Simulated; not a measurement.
# Sb3O: one candidate structure

Aim: relax Sb3O from this start, Li3N type (P6/mmm, No. 191), and see where it ends.

Program: an electronic-structure code. Level of theory: DFT PBE, scalar-relativistic, plane waves, PAW. These are calculated values, not measurements.

1 further run of the same task is left out (it didn't finish).

## Step 1: The system as given

The structure is hexagonal, space group P6/mmm (No. 191). Conventional cell: a = 4.708 Å, b = 4.708 Å, c = 4.969 Å, α = 90.00°, β = 90.00°, γ = 120.00°. Sb (site symmetry 6/mmm) is surrounded by 2 O at 2.48 Å. Sb (site symmetry -6m2) is surrounded by 3 Sb at 2.72 Å and 3 O at 2.72 Å. Around O (site symmetry 6/mmm) lie 8 Sb at 2.48 to 2.72 Å.

As a file:

```cif
data_structure
_symmetry_space_group_name_H-M 'P 1'
_symmetry_Int_Tables_number 1
_cell_length_a 4.7083
_cell_length_b 4.7083
_cell_length_c 4.9691
_cell_angle_alpha 90.000
_cell_angle_beta 90.000
_cell_angle_gamma 120.000
_cell_volume 95.40
loop_
_atom_site_label
_atom_site_type_symbol
_atom_site_fract_x
_atom_site_fract_y
_atom_site_fract_z
_atom_site_occupancy
Sb1 Sb 0.00000 0.00000 0.50000 1
Sb2 Sb 0.33333 0.66667 0.00000 1
Sb3 Sb 0.66667 0.33333 0.00000 1
O1 O 0.00000 0.00000 0.00000 1
```

This is candidate A: Li3N type (P6/mmm, No. 191).

## Step 2: Quick check of gap, pressure and forces (candidate A)

Input file input.yaml:

```yaml
crystal:
  lattice:
    - [4.7082919471, 0.0, 0.0]
    - [-2.3541459736, 4.0775004347, 0.0]
    - [0.0, 0.0, 4.9691135657]
  atoms:
    - { symbol: Sb, position: [0.0, 0.0, 0.5] }
    - { symbol: Sb, position: [0.3333333333, 0.6666666667, 0.0] }
    - { symbol: Sb, position: [0.6666666667, 0.3333333333, 0.0] }
    - { symbol: O, position: [0.0, 0.0, 0.0] }
basis:
  ecutwfc: 420
kpoints:
  mp_grid: { grid: [6, 6, 4] }
hamiltonian:
  xc: pbe
scf:
  occupations: { method: gaussian, width: 0.1 }
  lower_state_search: "off"
output:
  forces: true
  stress: true
  eigenvalues: true
```

Command:

```sh
$ dft run input.yaml --threads 1 --pin off --max-ram 2560MiB --backend cpu --events-out ev --progress --plain --runs-dir out
```

Output, shortened:

```text
Warning: RAYON_NUM_THREADS=1 ignored (pool sized by the plan → 1); use --threads N
[...]
Pseudopotentials: kind: paw
Pseudopotential: Sb, paw, valence charge 15, recommended cutoff 420 eV (normal), Sb.paw
Pseudopotential: O, paw, valence charge 6, recommended cutoff 420 eV (normal), O.paw
Functional definition: PBE
[...]
Crystal: 4 atoms, lattice volume = 95.397 Å³
Basis set: ecut = 420 eV, 1883 PW (Γ), exchange–correlation on 64×64×72 points (8 copies of the dense FFT grid, shifted against one another)
Bands: 31, of which v1, the nominal top of the filled ones, is band 26 counted from 1 (25 counted from 0)
Symmetry: 24 space group operations
Space group: P6/mmm (ITA 191), of the structure as read, at distance tolerance 4.6e-5 Å
k-points: 21 of 144
[...]
SCF iter   1: F=—  HF=-20017.028420 eV  |F-HF|=—  |Δ(HF+E_count)|=         —  Δρ=3.13e-3  dr2=1.19e-2  ethr=1.77e-3  ⟨swp⟩=6.4  Hψ=2793  notcnv=0
[...]
SCF iter   8: F=-20017.023852 eV  HF=-20017.023852 eV  |F-HF|=4.10e-9  |Δ(HF+E_count)|=   2.44e-8  Δρ=3.15e-6  dr2=6.12e-9  ethr=1.96e-10  ⟨swp⟩=6.8  Hψ=2421  notcnv=0
the search or the solves at the SCF's close seem to have found levels that the self-consistency loop had missed (the run counts 1). By its estimate they hold under 1e-12 electrons; where the run keeps them, the occupations were computed again with them
[...]
SCF converged after 8 iterations
Free energy (F): -20017.023852 eV
[...]
E sigma→0 (E₀):  -20017.017780 eV
Entropy (-TS):   -0.012145 eV (-3.036 meV/atom)
Fermi energy:    9.916387 eV
[...]
--- Forces (eV/Å), atoms counted from 1 ---
  atom   1  Sb     0.00000000     0.00000000     0.00000000
  atom   2  Sb    -0.00000000    -0.00000000    -0.00000000
  atom   3  Sb     0.00000000     0.00000000     0.00000000
  atom   4  O     -0.00000000    -0.00000000     0.00000000
[...]
--- Stress (GPa, compression-positive) ---
        9.473304      -0.000000       0.000000
        0.000000       9.473304      -0.000000
        0.000000      -0.000000      -8.637191
  P = ⅓ Tr σ = 3.4365 GPa (34.365 kbar)
--- Band table (eV; the first three rows and the last of 21) ---
[...]
```

Run time: 2.6 s. Hardware: 1 thread of Intel Xeon 6975P-C (Granite Rapids), shared host; peak memory 0.39 GiB.

From the probe: pressure 3.4 GPa, largest force 0.00 eV/Å, gap on this mesh none (metal). The gap decides the next run's mesh: 12×12×10 points.

## Step 3: The relaxation (candidate A)

Changes to input.yaml since step 2:

```diff
@@ -13,3 +13,3 @@
 kpoints:
-  mp_grid: { grid: [6, 6, 4] }
+  mp_grid: { grid: [12, 12, 10] }
 hamiltonian:
@@ -18,3 +18,2 @@
   occupations: { method: gaussian, width: 0.1 }
-  lower_state_search: "off"
 output:
@@ -23 +22,6 @@
   eigenvalues: true
+relax:
+  adjacent_minimum: "off"
+  f_tol: 0.01
+  max_steps: 80
+  cell: { stress_tol: 0.05 }
```

Command:

```sh
$ dft run input.yaml --threads 1 --pin off --max-ram 2560MiB --backend cpu --events-out ev --progress --plain --runs-dir out
```

Output:

```text
Warning: RAYON_NUM_THREADS=1 ignored (pool sized by the plan → 1); use --threads N
Engine: dft, x86_64-unknown-linux-gnu
Pseudopotentials: kind: paw
Pseudopotential: Sb, paw, valence charge 15, recommended cutoff 420 eV (normal), Sb.paw
Pseudopotential: O, paw, valence charge 6, recommended cutoff 420 eV (normal), O.paw
Functional definition: PBE
  parameter kappa = 0.804
  parameter beta = 0.06672455060314922
  exchange = pbe_x(kappa = kappa, mu = beta*pi^2/3)
  correlation = pbe_c(beta = beta)
Crystal: 4 atoms, lattice volume = 95.397 Å³
Basis set: ecut = 420 eV, 1883 PW (Γ), exchange–correlation on 64×64×72 points (8 copies of the dense FFT grid, shifted against one another)
Bands: 31, of which v1, the nominal top of the filled ones, is band 26 counted from 1 (25 counted from 0)
Symmetry: 24 space group operations
Space group: P6/mmm (ITA 191), of the structure as read, at distance tolerance 4.6e-5 Å
k-points: 114 of 1440
Non-local potential: Sb, projectors of the file, l = 0: 2, l = 1: 2, l = 2: 2, l = 3: 2
Non-local potential: O, projectors of the file, l = 0: 2, l = 1: 2, l = 2: 1
PAW form: soft (Blöchl's): semilocal exchange-correlation on the pseudo side does not see the compensation charge
PAW one-centre angular grid: Sb, 590 points (default); XC on 64 Gauss nodes
PAW one-centre angular grid: O, 110 points (default); XC on 64 Gauss nodes
Initial density: superposition of atomic densities (neutral atoms: chi_scale 0, normalization atom), corrected by the library's trained network
Initial wavefunctions: pseudopotential atomic-orbital guess
Functional: x = pbe(κ = 0.804, μ = 0.2195149727645171), c = pbe(β = 0.06672455060314922)
SCF iter   1: F=—  HF=-20016.968372 eV  |F-HF|=—  |Δ(HF+E_count)|=         —  Δρ=2.03e-3  dr2=3.58e-3  ethr=1.77e-3  ⟨swp⟩=6.7  Hψ=15401  notcnv=0
preconditioner: auto → Kerker (q_TF=auto, 2.458 Å⁻¹)  [metal: Δε(μ)=0.007 eV  Ē_g=7.590 eV  σ=0.100 eV  W_gap=0.04  n_scr=20 (ndim 8)  ℏωp=16.6 eV  f_vac=0.000  D(μ)=2.70/eV (n_scr^D=20)]
SCF iter   2: F=—  HF=-20016.966806 eV  |F-HF|=—  |Δ(HF+E_count)|=   1.57e-3  Δρ=1.19e-3  dr2=1.53e-3  ethr=7.03e-6  ⟨swp⟩=2.0  Hψ=7349  notcnv=0
SCF iter   3: F=—  HF=-20016.966860 eV  |F-HF|=—  |Δ(HF+E_count)|=   5.40e-5  Δρ=4.49e-4  dr2=3.00e-4  ethr=3.00e-6  ⟨swp⟩=2.0  Hψ=6032  notcnv=0
SCF iter   4: F=—  HF=-20016.966829 eV  |F-HF|=—  |Δ(HF+E_count)|=   3.06e-5  Δρ=2.42e-4  dr2=8.00e-5  ethr=5.87e-7  ⟨swp⟩=2.0  Hψ=4118  notcnv=0
SCF iter   5: F=—  HF=-20016.966796 eV  |F-HF|=—  |Δ(HF+E_count)|=   3.28e-5  Δρ=6.07e-5  dr2=8.85e-6  ethr=1.57e-7  ⟨swp⟩=2.0  Hψ=6375  notcnv=0
SCF iter   6: F=—  HF=-20016.966796 eV  |F-HF|=—  |Δ(HF+E_count)|=   1.73e-8  Δρ=2.48e-5  dr2=8.04e-7  ethr=1.74e-8  ⟨swp⟩=2.0  Hψ=4441  notcnv=0
SCF iter   7: F=-20016.966796 eV  HF=-20016.966796 eV  |F-HF|=1.23e-8  |Δ(HF+E_count)|=   2.25e-8  Δρ=5.86e-6  dr2=5.29e-8  ethr=1.96e-10  ⟨swp⟩=4.9  Hψ=17231  notcnv=0
SCF 1 converged in 7 iterations: F = -20016.966796 eV  dr2 = 5.29e-8
relax step   1: F+E_penalty+E_count = -20016.96679645 eV  Δ(F+E_penalty+E_count) = +0.000e0 eV  max|allowed force component| = 1.064e-16 eV/Å  Δτ_max = 0.0000 Å  P = +4.033 GPa  Ω = 95.397 Å³  (7 SCF iters, dr2 threshold 1.00e-7 eV, accepted)
Crystal: 4 atoms, lattice volume = 100.413 Å³
Basis set: ecut = 420 eV, 1953 PW (Γ), exchange–correlation on 64×64×72 points (8 copies of the dense FFT grid, shifted against one another)
Initial density: handed on by an earlier stage of this run
Initial wavefunctions: those handed on with the density
iter 1 solved again at ethr=1.15e-4 eV; its pass at ethr=3.10e-3 eV (dr2=5.85e-2 eV) is discarded
SCF iter   1: F=—  HF=-20017.519941 eV  |F-HF|=—  |Δ(HF+E_count)|=         —  Δρ=5.87e-3  dr2=5.83e-2  ethr=1.15e-4  ⟨swp⟩=1.0  Hψ=22426  notcnv=0
preconditioner: auto → Kerker (q_TF=auto, 2.437 Å⁻¹)  [metal: Δε(μ)=0.002 eV  Ē_g=7.272 eV  σ=0.100 eV  W_gap=0.01  n_scr=20 (ndim 8)  ℏωp=16.2 eV  f_vac=0.000  D(μ)=3.96/eV (n_scr^D=28)]
SCF iter   2: F=—  HF=-20017.514500 eV  |F-HF|=—  |Δ(HF+E_count)|=   5.44e-3  Δρ=3.16e-3  dr2=2.04e-2  ethr=1.14e-4  ⟨swp⟩=1.0  Hψ=3534  notcnv=0
SCF iter   3: F=—  HF=-20017.511045 eV  |F-HF|=—  |Δ(HF+E_count)|=   3.46e-3  Δρ=6.11e-4  dr2=8.68e-4  ethr=3.99e-5  ⟨swp⟩=1.6  Hψ=3666  notcnv=0
SCF iter   4: F=—  HF=-20017.510856 eV  |F-HF|=—  |Δ(HF+E_count)|=   1.89e-4  Δρ=1.91e-4  dr2=8.82e-5  ethr=1.70e-6  ⟨swp⟩=2.0  Hψ=4734  notcnv=0
SCF iter   5: F=—  HF=-20017.510851 eV  |F-HF|=—  |Δ(HF+E_count)|=   5.03e-6  Δρ=6.28e-5  dr2=7.65e-6  ethr=1.73e-7  ⟨swp⟩=2.0  Hψ=4333  notcnv=0
SCF iter   6: F=—  HF=-20017.510852 eV  |F-HF|=—  |Δ(HF+E_count)|=   8.73e-7  Δρ=2.19e-5  dr2=7.27e-7  ethr=1.50e-8  ⟨swp⟩=2.0  Hψ=4631  notcnv=0
SCF iter   7: F=-20017.510852 eV  HF=-20017.510852 eV  |F-HF|=2.28e-8  |Δ(HF+E_count)|=   1.47e-7  Δρ=7.08e-6  dr2=6.38e-8  ethr=7.84e-10  ⟨swp⟩=6.1  Hψ=14238  notcnv=0
SCF 2 converged in 7 iterations: F = -20017.510852 eV  dr2 = 6.38e-8
relax step   2: F+E_penalty+E_count = -20017.51085168 eV  Δ(F+E_penalty+E_count) = -5.441e-1 eV  max|allowed force component| = 1.550e-16 eV/Å  Δτ_max = 0.0000 Å  P = -1.187 GPa  Ω = 100.413 Å³  energy of the carried Pulay correction = -5.856e-3 eV  (7 SCF iters, dr2 threshold 4.00e-7 eV, accepted)
Crystal: 4 atoms, lattice volume = 97.216 Å³
Basis set: ecut = 420 eV, 1941 PW (Γ), exchange–correlation on 64×64×72 points (8 copies of the dense FFT grid, shifted against one another)
iter 1 solved again at ethr=8.48e-5 eV; its pass at ethr=3.10e-3 eV (dr2=4.32e-2 eV) is discarded
SCF iter   1: F=—  HF=-20017.770120 eV  |F-HF|=—  |Δ(HF+E_count)|=         —  Δρ=5.44e-3  dr2=4.28e-2  ethr=8.48e-5  ⟨swp⟩=2.0  Hψ=18714  notcnv=0
preconditioner: auto → Kerker (q_TF=auto, 2.450 Å⁻¹)  [metal: Δε(μ)=0.005 eV  Ē_g=7.415 eV  σ=0.100 eV  W_gap=0.03  n_scr=20 (ndim 8)  ℏωp=16.4 eV  f_vac=0.000  D(μ)=2.92/eV (n_scr^D=20)]
SCF iter   2: F=—  HF=-20017.764500 eV  |F-HF|=—  |Δ(HF+E_count)|=   5.62e-3  Δρ=2.70e-3  dr2=1.32e-2  ethr=8.40e-5  ⟨swp⟩=1.0  Hψ=3537  notcnv=0
SCF iter   3: F=—  HF=-20017.762154 eV  |F-HF|=—  |Δ(HF+E_count)|=   2.35e-3  Δρ=3.48e-4  dr2=2.40e-4  ethr=2.60e-5  ⟨swp⟩=2.0  Hψ=3842  notcnv=0
SCF iter   4: F=—  HF=-20017.762159 eV  |F-HF|=—  |Δ(HF+E_count)|=   4.91e-6  Δρ=8.31e-5  dr2=8.73e-6  ethr=4.70e-7  ⟨swp⟩=2.0  Hψ=4533  notcnv=0
SCF iter   5: F=—  HF=-20017.762158 eV  |F-HF|=—  |Δ(HF+E_count)|=   9.75e-7  Δρ=3.08e-5  dr2=1.83e-6  ethr=1.71e-8  ⟨swp⟩=3.0  Hψ=7011  notcnv=0
SCF iter   6: F=-20017.762158 eV  HF=-20017.762158 eV  |F-HF|=2.58e-8  |Δ(HF+E_count)|=   4.04e-7  Δρ=7.82e-6  dr2=1.02e-7  ethr=7.84e-10  ⟨swp⟩=6.9  Hψ=16290  notcnv=0
SCF 3 converged in 6 iterations: F = -20017.762158 eV  dr2 = 1.02e-7
relax step   3: F+E_penalty+E_count = -20017.76215800 eV  Δ(F+E_penalty+E_count) = -2.513e-1 eV  max|allowed force component| = 2.776e-17 eV/Å  Δτ_max = 0.0000 Å  P = +0.583 GPa  Ω = 97.216 Å³  energy of the carried Pulay correction = -3.215e-3 eV  (6 SCF iters, dr2 threshold 4.00e-7 eV, accepted)
[... from here on, the SCF cycles and remarks between the steps are left out ...]
relax step   4: F+E_penalty+E_count = -20017.88623773 eV  Δ(F+E_penalty+E_count) = -1.241e-1 eV  max|allowed force component| = 1.203e-16 eV/Å  Δτ_max = 0.0000 Å  P = +1.835 GPa  Ω = 96.118 Å³  energy of the carried Pulay correction = -2.730e-3 eV  (6 SCF iters, dr2 threshold 4.00e-7 eV, accepted)
relax step   5: F+E_penalty+E_count = -20017.89762307 eV  Δ(F+E_penalty+E_count) = -1.139e-2 eV  max|allowed force component| = 2.498e-16 eV/Å  Δτ_max = 0.0000 Å  P = -0.277 GPa  Ω = 99.166 Å³  energy of the carried Pulay correction = -5.918e-3 eV  (6 SCF iters, dr2 threshold 4.00e-7 eV, accepted)
relax step   6: F+E_penalty+E_count = -20017.89878992 eV  Δ(F+E_penalty+E_count) = -1.167e-3 eV  max|allowed force component| = 2.405e-16 eV/Å  Δτ_max = 0.0000 Å  P = -0.050 GPa  Ω = 98.764 Å³  energy of the carried Pulay correction = -5.472e-3 eV  (6 SCF iters, dr2 threshold 4.00e-7 eV, accepted)
relax step   7: F+E_penalty+E_count = -20017.89888278 eV  Δ(F+E_penalty+E_count) = -9.286e-5 eV  max|allowed force component| = 4.903e-16 eV/Å  Δτ_max = 0.0000 Å  P = -0.002 GPa  Ω = 98.713 Å³  energy of the carried Pulay correction = -5.431e-3 eV  (6 SCF iters, dr2 threshold 6.55e-8 eV, accepted)
relax step   8: F+E_penalty+E_count = -20017.93218567 eV  Δ(F+E_penalty+E_count) = -3.330e-2 eV  max|allowed force component| = 3.701e-16 eV/Å  Δτ_max = 0.0000 Å  P = +0.422 GPa  Ω = 98.713 Å³  stress off target by 6.51e-1 GPa  SCF on the basis re-selected at this cell (its energy is not comparable with the rows above)  (8 SCF iters)
relax step   9: F+E_penalty+E_count = -20017.93343145 eV  Δ(F+E_penalty+E_count) = -1.246e-3 eV  max|allowed force component| = 1.758e-16 eV/Å  Δτ_max = 0.0000 Å  P = +0.071 GPa  Ω = 99.384 Å³  energy of the carried Pulay correction = -7.152e-4 eV  (6 SCF iters, dr2 threshold 4.00e-7 eV, accepted)
relax step  10: F+E_penalty+E_count = -20017.93333346 eV  Δ(F+E_penalty+E_count) = +9.799e-5 eV  max|allowed force component| = 1.342e-16 eV/Å  Δτ_max = 0.0000 Å  P = +0.001 GPa  Ω = 99.513 Å³  energy of the carried Pulay correction = -8.539e-4 eV  (6 SCF iters, dr2 threshold 2.28e-8 eV, accepted)
iter 1 solved again at ethr=1.06e-7 eV; its pass at ethr=3.10e-3 eV (dr2=5.39e-5 eV) is discarded
SCF iter   1: F=—  HF=-20017.934187 eV  |F-HF|=—  |Δ(HF+E_count)|=         —  Δρ=5.12e-5  dr2=2.60e-7  ethr=1.06e-7  ⟨swp⟩=3.0  Hψ=23938  notcnv=0
preconditioner: auto → Kerker (q_TF=auto, 2.441 Å⁻¹)  [metal: Δε(μ)=0.033 eV  Ē_g=7.296 eV  σ=0.100 eV  W_gap=0.18  n_scr=26 (ndim 8)  ℏωp=16.2 eV  f_vac=0.000  D(μ)=1.38/eV (n_scr^D=8)]
SCF iter   2: F=—  HF=-20017.934191 eV  |F-HF|=—  |Δ(HF+E_count)|=   4.32e-6  Δρ=2.55e-5  dr2=4.93e-8  ethr=5.09e-10  ⟨swp⟩=2.1  Hψ=6458  notcnv=0
SCF iter   3: F=—  HF=-20017.934194 eV  |F-HF|=—  |Δ(HF+E_count)|=   2.92e-6  Δρ=2.83e-6  dr2=1.37e-9  ethr=9.67e-11  ⟨swp⟩=2.0  Hψ=4723  notcnv=0
SCF iter   4: F=—  HF=-20017.934194 eV  |F-HF|=—  |Δ(HF+E_count)|=   2.41e-8  Δρ=3.10e-7  dr2=4.01e-11  ethr=2.69e-12  ⟨swp⟩=3.0  Hψ=6779  notcnv=0
iter 5 did not close the SCF: its close was put off for the readings that it lacked (scf_convergence_deferred on its scf_iter line)
SCF iter   5: F=-20017.934194 eV  HF=-20017.934194 eV  |F-HF|=0.00e0  |Δ(HF+E_count)|=  1.82e-11  Δρ=8.82e-8  dr2=9.21e-12  ethr=1.00e-12  ⟨swp⟩=1.0  Hψ=3534  notcnv=0
iter 6 did not close the SCF: its close was put off for the readings that it lacked (scf_convergence_deferred on its scf_iter line)
SCF iter   6: F=-20017.934194 eV  HF=-20017.934194 eV  |F-HF|=1.09e-11  |Δ(HF+E_count)|=  3.64e-12  Δρ=2.57e-8  dr2=1.05e-12  ethr=1.00e-12  ⟨swp⟩=1.0  Hψ=3534  notcnv=0
iter 7 did not close the SCF: its close was put off for the readings that it lacked (scf_convergence_deferred on its scf_iter line)
SCF iter   7: F=-20017.934194 eV  HF=-20017.934194 eV  |F-HF|=3.64e-12  |Δ(HF+E_count)|=    0.00e0  Δρ=5.57e-9  dr2=2.67e-14  ethr=1.00e-12  ⟨swp⟩=1.0  Hψ=3534  notcnv=0
iter 8 did not close the SCF: its close was put off for the readings that it lacked (scf_convergence_deferred on its scf_iter line)
SCF iter   8: F=-20017.934194 eV  HF=-20017.934194 eV  |F-HF|=3.64e-12  |Δ(HF+E_count)|=  7.28e-12  Δρ=9.34e-10  dr2=8.26e-16  ethr=1.00e-12  ⟨swp⟩=1.0  Hψ=3534  notcnv=0
SCF iter   9: F=-20017.934194 eV  HF=-20017.934194 eV  |F-HF|=3.64e-12  |Δ(HF+E_count)|=  3.64e-12  Δρ=2.33e-10  dr2=8.55e-17  ethr=1.00e-12  ⟨swp⟩=1.8  Hψ=7982  notcnv=0
SCF 11 converged in 9 iterations: F = -20017.934194 eV  dr2 = 8.55e-17
relax step  11: F+E_penalty+E_count = -20017.93419413 eV  Δ(F+E_penalty+E_count) = -8.607e-4 eV  max|allowed force component| = 1.850e-16 eV/Å  Δτ_max = 0.0000 Å  P = +0.001 GPa  Ω = 99.513 Å³  stress off target by 6.96e-3 GPa  SCF on the basis re-selected at this cell (its energy is not comparable with the rows above)  (9 SCF iters)
basis re-selected at this cell: Δ(F+E_penalty+E_count) = -8.607e-4 eV, ΔP = -0.000 GPa vs the last step (what re-selecting the basis moved, of the pressure what is left beyond the Pulay correction that the steps carried, after the strain that the cell walked since its last selection, with what the two solves' SCF thresholds leave and, on support functions, any second-order correction that the steps lacked; it is no measure of the basis error at this ecutwfc). This SCF's stress stands 6.96e-3 GPa from its target on what of the cell is left free (relax.cell.stress_tol is 5.00e-2 GPa) and its largest allowed force component is 1.85e-16 eV/Å (relax.f_tol is 1.00e-2 eV/Å): within both
SCF converged after 9 iterations
Free energy (F): -20017.934194 eV
Harris-Foulkes:  -20017.934194 eV  (|F-HF|=3.64e-12)
Internal energy: -20017.927271 eV  (E = F + TS)
E sigma→0 (E₀):  -20017.930733 eV
Entropy (-TS):   -0.006923 eV (-1.731 meV/atom)
Fermi energy:    9.322817 eV
--- Per-component energies (eV) ---
  E_band       = -527.547355
  E_kinetic    = 791.309464
  E_local      = -5195.440032  (includes V_loc(G=0)·N_el)
  E_nonlocal   = 1132.967349
  E_hartree    = 2318.586413
  E_xc         = -487.244138
  E_vxc        = -380.250946  (∫ρ·V_xc dr)
  E_paw        = -13880.854599  (= ΣΔE_a)
  E_vpaw       = -1513.308365  (= ΣTr[D̂ρ^β])
  E_aug_tail   = 0.002349  (compensation charges beyond the density's cutoff)
  E_ewald      = -4697.254077
  E_smearing   = -0.006923  (= −TS)
  E_closure    = 0.000000  (closes the sum)
  Σ components = -20017.934194   (vs F -20017.934194, Δ=0.00e0)
--- Forces (eV/Å), atoms counted from 1 ---
  atom   1  Sb     0.00000000     0.00000000     0.00000000
  atom   2  Sb    -0.00000000     0.00000000    -0.00000000
  atom   3  Sb     0.00000000    -0.00000000     0.00000000
  atom   4  O      0.00000000     0.00000000     0.00000000
  max |Σ_I F_I| component: 3.70e-17 eV/Å
--- Stress (GPa, compression-positive) ---
        0.004419      -0.000000       0.000000
       -0.000000       0.004419      -0.000000
        0.000000      -0.000000      -0.006961
  P = ⅓ Tr σ = 0.0006 GPa (0.006 kbar)
--- Band table (eV; the first three rows and the last of 114) ---
  k-point 0: bands = ["-20.1178", "-20.0759", "-20.0759", "-20.0592", "-20.0592", "-19.8631", "-19.8631", "-19.8507", "-19.8271", "-19.8271", "-19.7871", "-19.7871", "-19.7782", "-19.7782", "-19.7569", "-8.9849", "-1.6481", "2.3289", "2.9137", "3.0280", "4.6489", "4.6489", "6.3242", "6.3242", "8.4045", "10.0078", "10.0078", "11.9458", "13.6956", "13.8727", "13.8727"]
  k-point 1: bands = ["-20.1144", "-20.0760", "-20.0760", "-20.0595", "-20.0595", "-19.8631", "-19.8631", "-19.8504", "-19.8271", "-19.8271", "-19.7870", "-19.7870", "-19.7784", "-19.7784", "-19.7565", "-8.9817", "-1.6253", "1.4413", "3.0596", "3.9619", "4.7056", "4.7056", "6.3576", "6.3576", "8.1559", "9.9025", "9.9025", "11.6600", "13.6163", "13.6163", "14.1520"]
  k-point 2: bands = ["-20.1053", "-20.0762", "-20.0762", "-20.0604", "-20.0604", "-19.8631", "-19.8631", "-19.8497", "-19.8271", "-19.8271", "-19.7866", "-19.7866", "-19.7788", "-19.7788", "-19.7556", "-8.9733", "-1.5591", "0.5094", "3.1458", "4.8658", "4.8658", "5.3301", "6.4483", "6.4483", "7.6600", "9.5984", "9.5984", "11.0251", "13.1780", "13.1780", "14.9325"]
  k-point 113: bands = ["-20.0812", "-20.0757", "-20.0757", "-20.0616", "-20.0616", "-19.9163", "-19.8649", "-19.8649", "-19.8340", "-19.8041", "-19.8041", "-19.7746", "-19.7595", "-19.7595", "-19.7323", "-8.9057", "-0.7683", "0.0306", "0.0306", "5.8220", "5.8220", "5.9090", "6.2644", "6.2644", "8.4098", "10.9643", "10.9643", "11.0141", "11.0141", "12.8816", "14.7926"]
--- Relaxed structure (9 steps of the walk, 9 accepted, 2 SCFs on fresh bases) ---
  F+E_penalty+E_count = -20017.93419413 eV   max|allowed force component| = 1.850e-16 eV/Å   (the final SCF, on the basis selected at the relaxed cell)
  cell:  # Å, volume = 99.5127 Å³
    - [5.181077767907398, 3.176631415451051e-11, -3.3225361545839138e-18]
    - [-2.5905388839812096, 4.4869449659747, 1.6612680773095982e-18]
    - [-3.5065921280186214e-18, -1.4584923168662345e-33, 4.280629749364449]
  atoms:
    - { symbol: Sb, position: [-7.2222372914521344e-34, 1.968045927034954e-36, 0.49999999999999994] }
    - { symbol: Sb, position: [0.3333333333333333, 0.6666666666666667, -6.7544462783245e-34] }
    - { symbol: Sb, position: [0.6666666666666667, 0.33333333333333337, 7.703719777548943e-34] }
    - { symbol: O, position: [2.708981172480989e-34, -1.3185907676365637e-34, -3.229834857067929e-36] }
```

It took 96 s on 1 thread of Intel Xeon 6975P-C (Granite Rapids), shared host; peak memory 0.58 GiB.

The steps of the relaxation:

```csv
step,E - E(step 1) (eV/cell),largest force component (eV/Å),pressure (GPa),volume (Å³)
1,0.0000,0.0000,4.03,95.40
2,-0.5441,0.0000,-1.19,100.41
3,-0.7954,0.0000,0.58,97.22
4,-0.9194,0.0000,1.83,96.12
5,-0.9308,0.0000,-0.28,99.17
6,-0.9320,0.0000,-0.05,98.76
7,-0.9321,0.0000,0.00,98.71
8,-0.9654,0.0000,0.42,98.71
9,-0.9666,0.0000,0.07,99.38
10,-0.9665,0.0000,0.00,99.51
11,-0.9674,0.0000,0.00,99.51
```

Step 1 is the start. Steps 8, 11 each repeat the geometry before them on a plane-wave basis chosen anew, so the energy can jump there without any move.

|  | before | after | change |
| --- | --- | --- | --- |
| a (Å) | 4.708 | 5.181 | +10.0 % |
| b (Å) | 4.708 | 5.181 | +10.0 % |
| c (Å) | 4.969 | 4.281 | -13.9 % |
| volume (Å³/atom) | 23.85 | 24.88 | +4.3 % |
| shortest distance (Å) | 2.485 | 2.140 | -13.9 % |
| space group (0.01 Å) | P6/mmm | P6/mmm | same |

The run keeps the 24 symmetry operations of the start, so it could not have lowered the symmetry.

(Part 1 of 2 ends here.)
